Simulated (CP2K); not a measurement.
**GeS (SMILES [S+]#[Ge-]) at BLYP-D3(BJ)/DZVP-MOLOPT-SR-GTH (core potential)**

What is the energy change on altering one bond length of GeS at BLYP-D3(BJ)/DZVP-MOLOPT-SR-GTH (core potential)? 

The calculation is run with CP2K 2026.2.

2 further runs of the same task are left out: 2 that didn't finish.

### Step 1. Starting point

GeS: 2 atoms, total charge 0, spin state singlet. As SMILES, `[S+]#[Ge-]`. The bond length is the measured one.

Bond lengths: S1–Ge2 2.012 Å.

### Step 2. The energy at BLYP-D3(BJ)/DZVP-MOLOPT-SR-GTH (core potential)

File mol.inp:

```
&global
  project mol
  run_type ENERGY
  print_level MEDIUM
&end

&force_eval
  method QUICKSTEP
  &dft
    basis_set_file_name BASIS_MOLOPT
    potential_file_name GTH_POTENTIALS
    charge 0
    multiplicity 1
    # Quickstep
    &qs
      method GPW
      eps_default 1.0E-10
    &end
    # plane-wave cutoff in Ry
    &mgrid
      cutoff 400
      rel_cutoff 50
      ngrids 4
    &end
    &poisson
      periodic NONE
      poisson_solver WAVELET
    &end
    &scf
      scf_guess ATOMIC
      eps_scf 1.0E-06
      max_scf 30
      &ot ON
        minimizer DIIS
        preconditioner FULL_SINGLE_INVERSE
      &end
      &outer_scf
        eps_scf 1.0E-06
        max_scf 8
      &end
    &end
    # functional
    &xc
      &xc_functional BLYP
      &end
      &vdw_potential
        potential_type PAIR_POTENTIAL
        &pair_potential
          type DFTD3(BJ)
          parameter_file_name dftd3.dat
          reference_functional BLYP
          r_cutoff 15
        &end
      &end
    &end
    # extra output
    &print
      &moments
        periodic F
        reference COM
        max_moment 1
      &end
      &mo_cubes
        nlumo 5
        nhomo -1
        write_cube F
      &end
      &hirshfeld OFF
      &end
    &end
  &end
  # atoms, cell and kinds
  &subsys
    # box in angstrom
    &cell
      abc [angstrom] 12 12 12
      periodic NONE
    &end
    &coord
      S      6.000000     6.000000     4.993957
      Ge     6.000000     6.000000     7.006043
    &end
    &kind S
      basis_set DZVP-MOLOPT-SR-GTH-q6
      potential GTH-BLYP-q6
    &end
    &kind Ge
      basis_set DZVP-MOLOPT-SR-GTH-q4
      potential GTH-BLYP-q4
    &end
  &end
&end
```

The run is started by

```console
$ OMP_NUM_THREADS=1 cp2k.psmp -i mol.inp > mol.out 2>&1
```

What it wrote:

```text
CP2K| version string:                                       CP2K version 2026.2
[...]
 GLOBAL| Method name                                                        CP2K
[...]
 GLOBAL| Run type                                                         ENERGY
[...]
 DFT| Spin restricted Kohn-Sham (RKS) calculation                            RKS
 DFT| Multiplicity                                                             1
[...]
 DFT| Charge                                                                   0
[...]
 FUNCTIONAL| BECKE88:
 FUNCTIONAL| LYP:
[...]
 QS| Method:                                                                 GPW
[...]
 QS| Density cutoff [a.u.]:                                                200.0
[...]
 QS| Relative density cutoff [a.u.]:                                        25.0
[...]
                             - Atoms:                                          2
[...]
                             - Spherical basis functions:                     26
[...]
 Number of electrons:                                                         10
[...]
     1 OT DIIS     0.80E-01    3.1     0.26266083       -13.4997541742 -1.35E+01
[...]
    21 OT DIIS     0.80E-01    2.4     0.00000093       -14.0555626776 -5.95E-11
  *** SCF run converged in    21 steps ***
[...]
  Overlap energy of the core charge distribution:               0.00000017219380
  Self energy of the core charge distribution:                -32.53791778132563
  Core Hamiltonian energy:                                      7.33349392222686
  Hartree energy:                                              14.42175182249801
  Exchange-correlation energy:                                 -3.26923297373507
  Dispersion energy:                                           -0.00365783949949
  Total energy:                                               -14.05556267764151
[...]
                     Mulliken Population Analysis
 #  Atom  Element  Kind  Atomic population                           Net charge
       1     S        1          6.222486                             -0.222486
       2     Ge       2          3.777514                              0.222486
 # Total charge                             10.000000                  0.000000
[...]
  Dipole moment [Debye]
    X= -0.4013961E-05 Y= -0.2385048E-05 Z=  0.1958548E+01  Total=      1.9585476
[...]
 HOMO - LUMO gap [eV] :    3.777732
 ENERGY| Total FORCE_EVAL ( QS ) energy [hartree]            -14.055562677641513
[...]
```

It took 55 s on 1 thread of Arm Neoverse V1, shared host; peak memory 1.2 GiB.

### Step 3. The distorted shape

File molecule.xyz:

```xyz
2

S      0.000000     0.000000    -1.006014
Ge     0.000000     0.000000     2.012086
```

File run.inp:

```
&GLOBAL
 PROJECT_NAME run
 RUN_TYPE ENERGY
 PRINT_LEVEL MEDIUM
&END GLOBAL

&FORCE_EVAL
 METHOD QS
 &DFT
  BASIS_SET_FILE_NAME BASIS_MOLOPT
  POTENTIAL_FILE_NAME GTH_POTENTIALS
  CHARGE 0
  MULTIPLICITY 1
  &QS
   METHOD GPW
   EPS_DEFAULT 1.0E-10
  &END QS
  &MGRID
   CUTOFF 400
   REL_CUTOFF 50
   NGRIDS 4
  &END MGRID
  &POISSON
   PERIODIC NONE
   POISSON_SOLVER WAVELET
  &END POISSON
  &SCF
   SCF_GUESS ATOMIC
   EPS_SCF 1.0E-06
   MAX_SCF 150
   ADDED_MOS 3
   &DIAGONALIZATION
    ALGORITHM STANDARD
   &END DIAGONALIZATION
   &MIXING
    METHOD BROYDEN_MIXING
    ALPHA 0.3
    NBUFFER 4
   &END MIXING
  &END SCF
  &XC
   &XC_FUNCTIONAL BLYP
   &END XC_FUNCTIONAL
   &VDW_POTENTIAL
    POTENTIAL_TYPE PAIR_POTENTIAL
    &PAIR_POTENTIAL
     TYPE DFTD3(BJ)
     PARAMETER_FILE_NAME dftd3.dat
     REFERENCE_FUNCTIONAL BLYP
     R_CUTOFF 15
    &END PAIR_POTENTIAL
   &END VDW_POTENTIAL
  &END XC
  &PRINT
   &MOMENTS
    PERIODIC F
    REFERENCE COM
    MAX_MOMENT 1
   &END MOMENTS
   &MO ON
    ENERGIES T
    OCCUPATION_NUMBERS T
    NDIGITS 6
    &EACH
     QS_SCF 0
    &END EACH
    ADD_LAST NUMERIC
   &END MO
   &HIRSHFELD OFF
   &END HIRSHFELD
  &END PRINT
 &END DFT
 &SUBSYS
  &CELL
   ABC [angstrom] 13 13 13
   PERIODIC NONE
  &END CELL
  &TOPOLOGY
   COORD_FILE_NAME molecule.xyz
   COORD_FILE_FORMAT XYZ
   &CENTER_COORDINATES
   &END CENTER_COORDINATES
  &END TOPOLOGY
  &KIND S
   BASIS_SET DZVP-MOLOPT-SR-GTH-q6
   POTENTIAL GTH-BLYP-q6
  &END KIND
  &KIND Ge
   BASIS_SET DZVP-MOLOPT-SR-GTH-q4
   POTENTIAL GTH-BLYP-q4
  &END KIND
 &END SUBSYS
&END FORCE_EVAL
```

The run is started by

```console
$ OMP_NUM_THREADS=1 cp2k.psmp -i run.inp > run.out 2>&1
```

What it wrote:

```text
CP2K| version string:                                       CP2K version 2026.2
[...]
 GLOBAL| Method name                                                        CP2K
[...]
 GLOBAL| Run type                                                         ENERGY
[...]
 DFT| Spin restricted Kohn-Sham (RKS) calculation                            RKS
 DFT| Multiplicity                                                             1
[...]
 DFT| Charge                                                                   0
[...]
 FUNCTIONAL| BECKE88:
 FUNCTIONAL| LYP:
[...]
 QS| Method:                                                                 GPW
[...]
 QS| Density cutoff [a.u.]:                                                200.0
[...]
 QS| Relative density cutoff [a.u.]:                                        25.0
[...]
                             - Atoms:                                          2
[...]
                             - Spherical basis functions:                     26
[...]
 Number of electrons:                                                         10
[...]
     1 NoMix/Diag. 0.30E+00    3.8     0.62291306       -13.8013540211 -1.38E+01
[...]
    27 Broy./Diag. 0.30E+00    3.3     0.00000088       -13.9247757960  3.34E-06
  *** SCF run converged in    27 steps ***
[...]
  Overlap energy of the core charge distribution:               0.00000000000000
  Self energy of the core charge distribution:                -32.53791778132563
  Core Hamiltonian energy:                                      7.02683909364550
  Hartree energy:                                              14.70123315641832
  Exchange-correlation energy:                                 -3.11137711958921
  Dispersion energy:                                           -0.00355314511199
  Total energy:                                               -13.92477579596302
[...]
                     Mulliken Population Analysis
 #  Atom  Element  Kind  Atomic population                           Net charge
       1     S        1          6.311864                             -0.311864
       2     Ge       2          3.688136                              0.311864
 # Total charge                             10.000000                 -0.000000
[...]
  Dipole moment [Debye]
    X=  0.9403632E-08 Y=  0.9403617E-08 Z=  0.4538605E+01  Total=      4.5386055
 ENERGY| Total FORCE_EVAL ( QS ) energy [hartree]            -13.924775795963019
[...]
```

Wall time 97 s (1 thread of Arm Neoverse V1, shared host); peak memory 2.2 GiB.

### Step 4. What came out

Level: BLYP-D3(BJ)/DZVP-MOLOPT-SR-GTH (core potential).

| quantity | value |
| --- | --- |
| first shape: total energy | -14.05556 Eh |
| first shape: dipole moment | 1.96 D |
| first shape: HOMO energy | -6.26 eV |
| first shape: LUMO energy | -2.48 eV |
| first shape: HOMO–LUMO gap | 3.78 eV |
| first shape: dispersion energy | -9.60 kJ/mol |
| distorted shape: total energy | -13.92478 Eh |
| distorted shape: dipole moment | 4.54 D |
| distorted shape: HOMO energy | -4.90 eV |
| distorted shape: LUMO energy | -4.01 eV |
| distorted shape: HOMO–LUMO gap | 0.88 eV |
| distorted shape: dispersion energy | -9.33 kJ/mol |
| energy change with the S1–Ge2 bond stretched from 2.012 to 3.018 Å | 3.559 eV |

In words: With the S1–Ge2 bond stretched from 2.012 to 3.018 Å the energy rises by 3.56 eV (343 kJ/mol). The first shape isn't relaxed at this level, so the change isn't measured from a minimum. A restricted reference can't describe the breaking bond well at this length.
